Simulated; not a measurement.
# CsB5: from a guess to a relaxed structure, part 3 of 3

Where does this trial cell of CsB5 go when cell and atoms are let free?

DFT PBE, scalar-relativistic, plane waves, PAW.

**4. Final relaxation**

The end of the coarse run is made exact in the group found at a tolerance of 0.06 Å and reduced to its primitive cell.

File input.yaml:

```yaml
crystal:
  lattice:
    - [4.6783210939, 0.0, 0.0]
    - [-2.339160547, 4.0515449144, 0.0]
    - [0.0, 0.0, 5.8270910779]
  atoms:
    - { symbol: Cs, position: [0.0, 0.0, 0.0] }
    - { symbol: B, position: [0.3333333333, 0.6666666667, 0.1445811935] }
    - { symbol: B, position: [0.6666666667, 0.3333333333, 0.1445811935] }
    - { symbol: B, position: [0.6666666667, 0.3333333333, 0.8554188065] }
    - { symbol: B, position: [0.3333333333, 0.6666666667, 0.8554188065] }
    - { symbol: B, position: [0.0, 0.0, 0.5] }
basis:
  ecutwfc: 420
kpoints:
  mp_grid: { grid: [12, 12, 6] }
hamiltonian:
  xc: pbe
scf:
  occupations: { method: gaussian, width: 0.1 }
output:
  forces: true
  stress: true
  eigenvalues: true
  write_density: true
  write_potential: true
  elf: true
  volumetric_format: npy
relax:
  adjacent_minimum: "off"
  f_tol: 0.01
  max_steps: 80
  cell: { stress_tol: 0.05 }
```

The run is started by

```console
> dft run input.yaml --threads 1 --pin off --max-ram 2048MiB --backend cpu --events-out ev --progress --plain --runs-dir out
```

Log:

```text
Warning: RAYON_NUM_THREADS=1 ignored (pool sized by the plan → 1); use --threads N
Engine: dft, x86_64-unknown-linux-gnu
Pseudopotentials: kind: paw
Pseudopotential: Cs, paw, valence charge 9, recommended cutoff 420 eV (normal), Cs.paw
Pseudopotential: B, paw, valence charge 3, recommended cutoff 420 eV (normal), B.paw
Functional definition: PBE
  parameter kappa = 0.804
  parameter beta = 0.06672455060314922
  exchange = pbe_x(kappa = kappa, mu = beta*pi^2/3)
  correlation = pbe_c(beta = beta)
Crystal: 6 atoms, lattice volume = 110.449 Å³
Basis set: ecut = 420 eV, 2173 PW (Γ), exchange–correlation on 64×64×80 points (8 copies of the dense FFT grid, shifted against one another)
Bands: 18, of which v1, the nominal top of the filled ones, is band 12 counted from 1 (11 counted from 0)
Symmetry: 24 space group operations
Space group: P6/mmm (ITA 191), of the structure as read, at distance tolerance 4.8e-5 Å
k-points: 76 of 864
Non-local potential: Cs, projectors of the file, l = 0: 3, l = 1: 2, l = 2: 2, l = 3: 2
Non-local potential: B, projectors of the file, l = 0: 2, l = 1: 2, l = 2: 1
PAW form: soft (Blöchl's): semilocal exchange-correlation on the pseudo side does not see the compensation charge
PAW one-centre angular grid: Cs, 194 points (default); XC on 64 Gauss nodes
PAW one-centre angular grid: B, 110 points (default); XC on 64 Gauss nodes
Initial density: superposition of atomic densities (neutral atoms: chi_scale 0, normalization atom), corrected by the library's trained network
Initial wavefunctions: pseudopotential atomic-orbital guess
Functional: x = pbe(κ = 0.804, μ = 0.2195149727645171), c = pbe(β = 0.06672455060314922)
SCF iter   1: F=—  HF=-6432.755859 eV  |F-HF|=—  |Δ(HF+E_count)|=         —  Δρ=5.59e-3  dr2=5.67e-2  ethr=1.77e-3  ⟨swp⟩=5.2  Hψ=7141  notcnv=0
preconditioner: auto → Kerker (q_TF=auto, 2.115 Å⁻¹)  [metal: Δε(μ)=0.055 eV  Ē_g=6.495 eV  σ=0.100 eV  W_gap=0.30  n_scr=20 (ndim 8)  ℏωp=16.6 eV  f_vac=0.000  D(μ)=1.72/eV (n_scr^D=8)]
SCF iter   2: F=—  HF=-6432.751898 eV  |F-HF|=—  |Δ(HF+E_count)|=   3.96e-3  Δρ=3.22e-3  dr2=2.36e-2  ethr=2.36e-4  ⟨swp⟩=1.0  Hψ=1976  notcnv=0
SCF iter   3: F=—  HF=-6432.747417 eV  |F-HF|=—  |Δ(HF+E_count)|=   4.48e-3  Δρ=6.53e-4  dr2=1.51e-3  ethr=9.83e-5  ⟨swp⟩=2.1  Hψ=2093  notcnv=0
SCF iter   4: F=—  HF=-6432.747386 eV  |F-HF|=—  |Δ(HF+E_count)|=   3.05e-5  Δρ=2.72e-4  dr2=2.52e-4  ethr=6.30e-6  ⟨swp⟩=2.2  Hψ=1940  notcnv=0
SCF iter   5: F=—  HF=-6432.747448 eV  |F-HF|=—  |Δ(HF+E_count)|=   6.11e-5  Δρ=9.70e-5  dr2=1.46e-5  ethr=1.05e-6  ⟨swp⟩=2.0  Hψ=1712  notcnv=0
SCF iter   6: F=—  HF=-6432.747457 eV  |F-HF|=—  |Δ(HF+E_count)|=   9.09e-6  Δρ=1.59e-5  dr2=2.66e-7  ethr=6.08e-8  ⟨swp⟩=2.0  Hψ=1775  notcnv=0
SCF iter   7: F=-6432.747457 eV  HF=-6432.747457 eV  |F-HF|=9.35e-9  |Δ(HF+E_count)|=   7.81e-7  Δρ=3.23e-6  dr2=1.97e-8  ethr=4.17e-10  ⟨swp⟩=12.9  Hψ=10979  notcnv=0
SCF 1 converged in 7 iterations: F = -6432.747457 eV  dr2 = 1.97e-8
relax step   1: F+E_penalty+E_count = -6432.74745745 eV  Δ(F+E_penalty+E_count) = +0.000e0 eV  max|allowed force component| = 9.346e-3 eV/Å  Δτ_max = 0.0000 Å  P = +0.365 GPa  Ω = 110.449 Å³  (7 SCF iters, dr2 threshold 1.00e-7 eV, accepted)
Crystal: 6 atoms, lattice volume = 112.310 Å³
Basis set: ecut = 420 eV, 2197 PW (Γ), exchange–correlation on 64×64×80 points (8 copies of the dense FFT grid, shifted against one another)
Initial density: handed on by an earlier stage of this run
Initial wavefunctions: those handed on with the density
iter 1 solved again at ethr=9.77e-6 eV; its pass at ethr=3.10e-3 eV (dr2=2.34e-3 eV) is discarded
SCF iter   1: F=—  HF=-6432.750404 eV  |F-HF|=—  |Δ(HF+E_count)|=         —  Δρ=1.02e-3  dr2=2.31e-3  ethr=9.77e-6  ⟨swp⟩=2.2  Hψ=8720  notcnv=0
preconditioner: auto → Kerker (q_TF=auto, 2.110 Å⁻¹)  [metal: Δε(μ)=0.049 eV  Ē_g=6.459 eV  σ=0.100 eV  W_gap=0.27  n_scr=20 (ndim 8)  ℏωp=16.4 eV  f_vac=0.000  D(μ)=1.62/eV (n_scr^D=8)]
SCF iter   2: F=—  HF=-6432.749939 eV  |F-HF|=—  |Δ(HF+E_count)|=   4.66e-4  Δρ=5.58e-4  dr2=7.64e-4  ethr=9.65e-6  ⟨swp⟩=1.0  Hψ=1368  notcnv=0
SCF iter   3: F=—  HF=-6432.749723 eV  |F-HF|=—  |Δ(HF+E_count)|=   2.15e-4  Δρ=7.97e-5  dr2=9.91e-6  ethr=3.18e-6  ⟨swp⟩=2.1  Hψ=1987  notcnv=0
SCF iter   4: F=—  HF=-6432.749716 eV  |F-HF|=—  |Δ(HF+E_count)|=   6.98e-6  Δρ=2.13e-5  dr2=1.67e-6  ethr=4.13e-8  ⟨swp⟩=2.1  Hψ=2184  notcnv=0
iter 5 did not close the SCF: its close was put off for the readings that it lacked (scf_convergence_deferred on its scf_iter line)
SCF iter   5: F=-6432.749717 eV  HF=-6432.749717 eV  |F-HF|=1.59e-8  |Δ(HF+E_count)|=   3.59e-7  Δρ=8.31e-6  dr2=2.34e-7  ethr=6.97e-9  ⟨swp⟩=2.2  Hψ=1858  notcnv=0
SCF iter   6: F=-6432.749717 eV  HF=-6432.749717 eV  |F-HF|=2.42e-9  |Δ(HF+E_count)|=   9.35e-8  Δρ=2.00e-6  dr2=9.96e-9  ethr=9.76e-10  ⟨swp⟩=6.7  Hψ=8281  notcnv=0
SCF 2 converged in 6 iterations: F = -6432.749717 eV  dr2 = 9.96e-9
relax step   2: F+E_penalty+E_count = -6432.74971673 eV  Δ(F+E_penalty+E_count) = -2.259e-3 eV  max|allowed force component| = 3.891e-2 eV/Å  Δτ_max = 0.0062 Å  P = +0.071 GPa  Ω = 112.310 Å³  energy of the carried Pulay correction = -8.413e-4 eV  (6 SCF iters, dr2 threshold 3.61e-7 eV, accepted)
Crystal: 6 atoms, lattice volume = 113.872 Å³
Basis set: ecut = 420 eV, 2209 PW (Γ), exchange–correlation on 64×64×80 points (8 copies of the dense FFT grid, shifted against one another)
iter 1 solved again at ethr=7.95e-6 eV; its pass at ethr=3.10e-3 eV (dr2=1.91e-3 eV) is discarded
SCF iter   1: F=—  HF=-6432.750126 eV  |F-HF|=—  |Δ(HF+E_count)|=         —  Δρ=1.11e-3  dr2=1.91e-3  ethr=7.95e-6  ⟨swp⟩=2.0  Hψ=8935  notcnv=0
preconditioner: auto → Kerker (q_TF=auto, 2.105 Å⁻¹)  [metal: Δε(μ)=0.022 eV  Ē_g=6.439 eV  σ=0.100 eV  W_gap=0.12  n_scr=20 (ndim 8)  ℏωp=16.3 eV  f_vac=0.000  D(μ)=1.52/eV (n_scr^D=8)]
SCF iter   2: F=—  HF=-6432.749900 eV  |F-HF|=—  |Δ(HF+E_count)|=   2.26e-4  Δρ=5.76e-4  dr2=5.35e-4  ethr=7.95e-6  ⟨swp⟩=1.1  Hψ=1374  notcnv=0
SCF iter   3: F=—  HF=-6432.749822 eV  |F-HF|=—  |Δ(HF+E_count)|=   7.83e-5  Δρ=5.47e-5  dr2=3.34e-6  ethr=2.23e-6  ⟨swp⟩=2.1  Hψ=1714  notcnv=0
SCF iter   4: F=—  HF=-6432.749814 eV  |F-HF|=—  |Δ(HF+E_count)|=   8.03e-6  Δρ=9.43e-6  dr2=1.12e-7  ethr=1.39e-8  ⟨swp⟩=2.1  Hψ=2100  notcnv=0
iter 5 did not close the SCF: its close was put off for the readings that it lacked (scf_convergence_deferred on its scf_iter line)
SCF iter   5: F=-6432.749814 eV  HF=-6432.749814 eV  |F-HF|=1.54e-8  |Δ(HF+E_count)|=   1.25e-7  Δρ=2.74e-6  dr2=2.24e-8  ethr=4.67e-10  ⟨swp⟩=2.0  Hψ=2201  notcnv=0
SCF iter   6: F=-6432.749814 eV  HF=-6432.749814 eV  |F-HF|=2.56e-10  |Δ(HF+E_count)|=   2.30e-8  Δρ=8.24e-7  dr2=2.96e-9  ethr=9.34e-11  ⟨swp⟩=6.1  Hψ=7719  notcnv=0
SCF 3 converged in 6 iterations: F = -6432.749814 eV  dr2 = 2.96e-9
relax step   3: F+E_penalty+E_count = -6432.74981385 eV  Δ(F+E_penalty+E_count) = -9.712e-5 eV  max|allowed force component| = 3.313e-2 eV/Å  Δτ_max = 0.0106 Å  P = +0.069 GPa  Ω = 113.872 Å³  energy of the carried Pulay correction = -1.574e-3 eV  (6 SCF iters, dr2 threshold 9.46e-8 eV, accepted)
Crystal: 6 atoms, lattice volume = 113.834 Å³
iter 1 solved again at ethr=1.98e-6 eV; its pass at ethr=3.10e-3 eV (dr2=4.74e-4 eV) is discarded
SCF iter   1: F=—  HF=-6432.750033 eV  |F-HF|=—  |Δ(HF+E_count)|=         —  Δρ=3.99e-4  dr2=4.76e-4  ethr=1.98e-6  ⟨swp⟩=1.0  Hψ=7564  notcnv=0
preconditioner: auto → Kerker (q_TF=auto, 2.105 Å⁻¹)  [metal: Δε(μ)=0.034 eV  Ē_g=6.429 eV  σ=0.100 eV  W_gap=0.19  n_scr=20 (ndim 8)  ℏωp=16.3 eV  f_vac=0.000  D(μ)=1.54/eV (n_scr^D=8)]
SCF iter   2: F=—  HF=-6432.749984 eV  |F-HF|=—  |Δ(HF+E_count)|=   4.97e-5  Δρ=2.06e-4  dr2=1.43e-4  ethr=1.98e-6  ⟨swp⟩=1.0  Hψ=1370  notcnv=0
SCF iter   3: F=—  HF=-6432.749962 eV  |F-HF|=—  |Δ(HF+E_count)|=   2.15e-5  Δρ=2.33e-5  dr2=1.20e-6  ethr=5.96e-7  ⟨swp⟩=1.2  Hψ=1383  notcnv=0
SCF iter   4: F=—  HF=-6432.749953 eV  |F-HF|=—  |Δ(HF+E_count)|=   9.35e-6  Δρ=6.92e-6  dr2=1.45e-7  ethr=5.00e-9  ⟨swp⟩=2.1  Hψ=2260  notcnv=0
iter 5 did not close the SCF: its close was put off for the readings that it lacked (scf_convergence_deferred on its scf_iter line)
SCF iter   5: F=-6432.749953 eV  HF=-6432.749953 eV  |F-HF|=5.25e-9  |Δ(HF+E_count)|=   3.06e-9  Δρ=2.80e-6  dr2=3.52e-8  ethr=6.04e-10  ⟨swp⟩=1.9  Hψ=1919  notcnv=0
SCF iter   6: F=-6432.749953 eV  HF=-6432.749953 eV  |F-HF|=7.85e-10  |Δ(HF+E_count)|=   5.50e-9  Δρ=1.09e-6  dr2=1.58e-9  ethr=1.47e-10  ⟨swp⟩=6.3  Hψ=7973  notcnv=0
SCF 4 converged in 6 iterations: F = -6432.749953 eV  dr2 = 1.58e-9
relax step   4: F+E_penalty+E_count = -6432.74995296 eV  Δ(F+E_penalty+E_count) = -1.391e-4 eV  max|allowed force component| = 3.901e-3 eV/Å  Δτ_max = 0.0023 Å  P = -0.013 GPa  Ω = 113.834 Å³  energy of the carried Pulay correction = -1.543e-3 eV  (6 SCF iters, dr2 threshold 6.86e-8 eV, accepted)
Initial wavefunctions: pseudopotential atomic-orbital guess (no wavefunctions were taken with the density)
iter 1 solved again at ethr=2.22e-7 eV; its pass at ethr=3.10e-3 eV (dr2=5.34e-5 eV) is discarded
SCF iter   1: F=—  HF=-6432.751719 eV  |F-HF|=—  |Δ(HF+E_count)|=         —  Δρ=4.28e-5  dr2=2.12e-7  ethr=2.22e-7  ⟨swp⟩=3.1  Hψ=11373  notcnv=0
preconditioner: auto → Kerker (q_TF=auto, 2.105 Å⁻¹)  [metal: Δε(μ)=0.028 eV  Ē_g=6.430 eV  σ=0.100 eV  W_gap=0.16  n_scr=20 (ndim 8)  ℏωp=16.3 eV  f_vac=0.000  D(μ)=1.54/eV (n_scr^D=8)]
SCF iter   2: F=—  HF=-6432.751712 eV  |F-HF|=—  |Δ(HF+E_count)|=   7.26e-6  Δρ=2.28e-5  dr2=5.84e-8  ethr=8.82e-10  ⟨swp⟩=2.1  Hψ=2237  notcnv=0
SCF iter   3: F=—  HF=-6432.751713 eV  |F-HF|=—  |Δ(HF+E_count)|=   8.64e-7  Δρ=1.23e-6  dr2=1.83e-9  ethr=2.43e-10  ⟨swp⟩=2.0  Hψ=2216  notcnv=0
SCF iter   4: F=—  HF=-6432.751713 eV  |F-HF|=—  |Δ(HF+E_count)|=  7.88e-10  Δρ=1.99e-7  dr2=1.69e-10  ethr=7.61e-12  ⟨swp⟩=2.2  Hψ=2002  notcnv=0
iter 5 did not close the SCF: its close was put off for the readings that it lacked (scf_convergence_deferred on its scf_iter line)
SCF iter   5: F=-6432.751713 eV  HF=-6432.751713 eV  |F-HF|=4.55e-12  |Δ(HF+E_count)|=  1.73e-11  Δρ=8.06e-8  dr2=3.51e-11  ethr=1.00e-12  ⟨swp⟩=1.6  Hψ=1614  notcnv=0
SCF iter   6: F=-6432.751713 eV  HF=-6432.751713 eV  |F-HF|=2.73e-12  |Δ(HF+E_count)|=  5.46e-12  Δρ=2.90e-8  dr2=1.92e-12  ethr=1.00e-12  ⟨swp⟩=4.8  Hψ=5779  notcnv=0
SCF 5 converged in 6 iterations: F = -6432.751713 eV  dr2 = 1.92e-12
relax step   5: F+E_penalty+E_count = -6432.75171267 eV  Δ(F+E_penalty+E_count) = -1.760e-3 eV  max|allowed force component| = 4.033e-3 eV/Å  Δτ_max = 0.0000 Å  P = +0.006 GPa  Ω = 113.834 Å³  stress off target by 1.06e-2 GPa  SCF on the basis re-selected at this cell (its energy is not comparable with the rows above)  (6 SCF iters)
basis re-selected at this cell: Δ(F+E_penalty+E_count) = -1.760e-3 eV, ΔP = +0.019 GPa vs the last step (what re-selecting the basis moved, of the pressure what is left beyond the Pulay correction that the steps carried, after the strain that the cell walked since its last selection, with what the two solves' SCF thresholds leave and, on support functions, any second-order correction that the steps lacked; it is no measure of the basis error at this ecutwfc). This SCF's stress stands 1.06e-2 GPa from its target on what of the cell is left free (relax.cell.stress_tol is 5.00e-2 GPa) and its largest allowed force component is 4.03e-3 eV/Å (relax.f_tol is 1.00e-2 eV/Å): within both
SCF converged after 6 iterations
Free energy (F): -6432.751713 eV
Harris-Foulkes:  -6432.751713 eV  (|F-HF|=2.73e-12)
Internal energy: -6432.744036 eV  (E = F + TS)
E sigma→0 (E₀):  -6432.747874 eV
Entropy (-TS):   -0.007677 eV (-1.279 meV/atom)
Fermi energy:    4.038752 eV
--- Per-component energies (eV) ---
  E_band       = -54.436497
  E_kinetic    = 332.374276
  E_local      = -562.444460  (includes V_loc(G=0)·N_el)
  E_nonlocal   = 105.529901
  E_hartree    = 199.157545
  E_xc         = -318.005850
  E_vxc        = -294.930862  (∫ρ·V_xc dr)
  E_paw        = -5458.818081  (= ΣΔE_a)
  E_vpaw       = -33.280462  (= ΣTr[D̂ρ^β])
  E_aug_tail   = -0.000008  (compensation charges beyond the density's cutoff)
  E_ewald      = -730.537358
  E_smearing   = -0.007677  (= −TS)
  E_closure    = 0.000000  (closes the sum)
  Σ components = -6432.751713   (vs F -6432.751713, Δ=0.00e0)
--- Forces (eV/Å), atoms counted from 1 ---
  atom   1  Cs     0.00000000    -0.00000000     0.00000000
  atom   2  B      0.00000000     0.00000000    -0.00403257
  atom   3  B      0.00000000    -0.00000000    -0.00403257
  atom   4  B      0.00000000    -0.00000000     0.00403257
  atom   5  B      0.00000000     0.00000000     0.00403257
  atom   6  B     -0.00000000    -0.00000000     0.00000000
  max |Σ_I F_I| component: 4.63e-18 eV/Å
--- Stress (GPa, compression-positive) ---
        0.004010      -0.000000       0.000000
       -0.000000       0.004010      -0.000000
        0.000000      -0.000000       0.010553
  P = ⅓ Tr σ = 0.0062 GPa (0.062 kbar)
--- Band table (eV; the first three rows and the last of 76) ---
  k-point 0: bands = ["-17.0483", "-5.0752", "-4.7626", "-4.3326", "-4.3326", "-2.0109", "-1.6997", "1.0698", "1.0698", "1.1321", "3.5673", "4.4424", "5.1855", "5.1855", "5.7765", "5.8058", "6.0976", "6.0976"]
  k-point 1: bands = ["-17.0477", "-5.0763", "-4.8622", "-4.3301", "-4.3301", "-2.0090", "-1.4058", "1.0777", "1.0777", "1.0877", "3.4150", "4.3564", "5.0268", "5.0268", "5.5989", "5.8991", "6.0426", "6.0426"]
  k-point 2: bands = ["-17.0466", "-5.1036", "-5.0059", "-4.3251", "-4.3251", "-2.0054", "-0.7564", "1.0460", "1.0935", "1.0935", "2.8009", "4.2147", "4.7769", "4.7769", "5.4731", "5.9367", "5.9367", "6.1158"]
  k-point 75: bands = ["-16.9304", "-6.4247", "-6.4247", "-4.7023", "-1.3535", "-1.3535", "-0.0433", "0.4777", "0.4777", "1.4783", "3.9768", "4.1365", "4.1365", "5.4586", "5.4586", "5.9027", "5.9027", "6.2039"]
--- Relaxed structure (4 steps of the walk, 4 accepted, 1 SCFs on fresh bases) ---
  F+E_penalty+E_count = -6432.75171267 eV   max|allowed force component| = 4.033e-3 eV/Å   (the final SCF, on the basis selected at the relaxed cell)
  cell:  # Å, volume = 113.8338 Å³
    - [4.714902312726761, 2.909323031677122e-11, -5.320764280859138e-34]
    - [-2.357451156388576, 4.08322517916883, 1.5761663675718464e-34]
    - [-6.627287320851185e-34, -1.55936172255322e-34, 5.912825737301791]
  atoms:
    - { symbol: Cs, position: [1.999977271342908e-34, -8.714877014544272e-35, 0.0] }
    - { symbol: B, position: [0.3333333333333333, 0.6666666666666666, 0.14209188821971136] }
    - { symbol: B, position: [0.6666666666666666, 0.3333333333333333, 0.14209188821971136] }
    - { symbol: B, position: [0.6666666666666666, 0.3333333333333333, 0.8579081117802887] }
    - { symbol: B, position: [0.3333333333333333, 0.6666666666666666, 0.8579081117802887] }
    - { symbol: B, position: [1.5196942331890281e-34, -8.714877014510051e-35, 0.49999999999999994] }
```

Run time: 73 s. Hardware: 1 thread of Intel Xeon Platinum 8375C at 2.90GHz (Ice Lake), shared host; peak memory 0.5 GiB.

The steps of the relaxation:

```csv
step,E - E(step 1) (eV/cell),largest force component (eV/Å),pressure (GPa),volume (Å³)
1,0.0000,0.0093,0.37,110.45
2,-0.0023,0.0389,0.07,112.31
3,-0.0024,0.0331,0.07,113.87
4,-0.0025,0.0039,-0.01,113.83
5,-0.0043,0.0040,0.01,113.83
```

Step 1 is the start. Step 5 repeats the geometry before it on a plane-wave basis chosen anew for that cell, so its energy need not be comparable with the rows above.

|  | before | after | change |
| --- | --- | --- | --- |
| a (Å) | 4.678 | 4.715 | +0.8 % |
| b (Å) | 4.678 | 4.715 | +0.8 % |
| c (Å) | 5.827 | 5.913 | +1.5 % |
| volume (Å³/atom) | 18.41 | 18.97 | +3.1 % |
| shortest distance (Å) | 1.685 | 1.680 | -0.3 % |
| space group (0.01 Å) | P6/mmm | P6/mmm | same |

Forces and stress were held to the start's 24 operations: a distortion of lower symmetry was not tested.

Density in a lattice plane of the grid's cell (edges 4.71 and 5.91 Å, at 1.000 of the third edge), which holds Cs and B.

Values in e/Å³, 12 rows by 10 columns:
```
 0.85  1.09  0.62  0.18  0.14  0.17  0.14  0.18  0.62  1.09
 0.77  0.56  0.22  0.11  0.14  0.18  0.14  0.11  0.22  0.56
 0.20  0.15  0.08  0.07  0.10  0.12  0.10  0.07  0.08  0.15
 0.24  0.18  0.08  0.05  0.05  0.06  0.05  0.05  0.08  0.18
 0.52  0.42  0.17  0.05  0.03  0.02  0.03  0.05  0.17  0.42
 0.30  0.49  0.23  0.06  0.02  0.01  0.02  0.06  0.23  0.49
 0.52  0.42  0.17  0.05  0.03  0.02  0.03  0.05  0.17  0.42
 0.24  0.18  0.08  0.05  0.05  0.06  0.05  0.05  0.08  0.18
 0.20  0.15  0.08  0.07  0.10  0.12  0.10  0.07  0.08  0.15
 0.77  0.56  0.22  0.11  0.14  0.18  0.14  0.11  0.22  0.56
 0.85  1.09  0.62  0.18  0.14  0.17  0.14  0.18  0.62  1.09
-0.05  0.81  0.85  0.22  0.13  0.15  0.13  0.22  0.85  0.81
```
Columns run along the first of these edges and rows up along the second, over one cell in 10 and 12 even steps from the bottom left corner. Atoms in the plane (fractional): Cs at (0.00, 0.00), B at (0.00, 0.50).

ELF in the same plane.

Values, 12 rows by 10 columns:
```
0.43 0.76 0.79 0.18 0.20 0.34 0.20 0.18 0.79 0.76
0.86 0.81 0.41 0.11 0.37 0.57 0.37 0.11 0.41 0.81
0.27 0.20 0.08 0.12 0.41 0.57 0.41 0.12 0.08 0.20
0.72 0.59 0.25 0.10 0.22 0.34 0.22 0.10 0.25 0.59
0.77 0.90 0.79 0.20 0.07 0.08 0.07 0.20 0.79 0.90
0.01 0.70 0.89 0.35 0.04 0.02 0.04 0.35 0.89 0.70
0.77 0.90 0.79 0.20 0.07 0.08 0.07 0.20 0.79 0.90
0.72 0.59 0.25 0.10 0.22 0.34 0.22 0.10 0.25 0.59
0.27 0.20 0.08 0.12 0.41 0.57 0.41 0.12 0.08 0.20
0.86 0.81 0.41 0.11 0.37 0.57 0.37 0.11 0.41 0.81
0.43 0.76 0.79 0.18 0.20 0.34 0.20 0.18 0.79 0.76
0.03 0.40 0.85 0.25 0.14 0.22 0.14 0.25 0.85 0.40
```
Columns run along the first of these edges and rows up along the second, over one cell in 10 and 12 even steps from the bottom left corner. Atoms in the plane (fractional): Cs at (0.00, 0.00), B at (0.00, 0.50).

Both are smooth fields of the valence electrons: close to the nuclei they are not physical.

The highest ELF values outside the cores: 0.97 on the B–B line, 0.8 Å from B; 0.94 beside B, off the lines to its neighbours, 0.9 Å from B; 0.93 in the shell around B, 0.8 Å from B.

**5. Variant: ecutrho_ratio 9**

input.yaml: that of step 4 with these lines changed.

```diff
@@ -14,2 +14,3 @@
   ecutwfc: 420
+  ecutrho_ratio: 9
 kpoints:
@@ -22,8 +23,4 @@
   forces: true
+  eigenvalues: true
   stress: true
-  eigenvalues: true
-  write_density: true
-  write_potential: true
-  elf: true
-  volumetric_format: npy
 relax:
```

The run is started by

```console
> dft run input.yaml --threads 1 --pin off --max-ram 2048MiB --backend cpu --events-out ev --progress --plain --runs-dir out
```

Log, shortened:

```text
Warning: RAYON_NUM_THREADS=1 ignored (pool sized by the plan → 1); use --threads N
[...]
[... 4 set-up lines as earlier in the session ...]
[...]
Crystal: 6 atoms, lattice volume = 110.449 Å³
[...]
  atoms:
    - { symbol: Cs, position: [-4.276073502981662e-35, 3.1690461870856605e-35, 1.2404155669798746e-20] }
    - { symbol: B, position: [0.33333333333333337, 0.6666666666666666, 0.14209190993052218] }
    - { symbol: B, position: [0.6666666666666667, 0.3333333333333333, 0.14209190993052218] }
    - { symbol: B, position: [0.6666666666666667, 0.3333333333333333, 0.8579080900694781] }
    - { symbol: B, position: [0.33333333333333337, 0.6666666666666666, 0.8579080900694781] }
    - { symbol: B, position: [-4.790662472432245e-35, 3.169046187089329e-35, 0.5000000000000001] }
```

It took 73 s on 1 thread of Intel Xeon Platinum 8375C at 2.90GHz (Ice Lake), shared host; peak memory 0.61 GiB.

| run | ending | energy change | pressure (GPa) | gap (eV) | force (eV/Å) | cycles | time |
| --- | --- | --- | --- | --- | --- | --- | --- |
| step 4 | converged | 0 | 0.0 | 0.00 | 0.00 | - | 73 s |
| variant | converged | 0.0 meV/atom | 0.0 | 0.00 | 0.00 | - | 73 s |

Changing the numerical grids hardly moves the energy: 0.0 meV/atom.

**6. Summary of results**

This closing draws on all 3 parts. Changes of volume or cell count from the first structure of part 1.

| quantity | value |
| --- | --- |
| symmetry at the end (tolerance 0.05 Å) | space group P6/mmm (No. 191) |
| conventional cell | a = 4.715 Å, b = 4.715 Å, c = 5.913 Å, α = 90.00°, β = 90.00°, γ = 120.00° |
| volume | 18.97 Å³/atom |
| energy over the elements | +2.93 eV/atom |
| gap on the mesh | none (metal) |

**Reading.** The space group P6/mmm (No. 191) is kept, and the volume per atom grows by 16.6 % from the first guess. With a positive formation energy it can't be a ground state. No finished test with a distortion of lower symmetry is shown, so the end may be a saddle point.
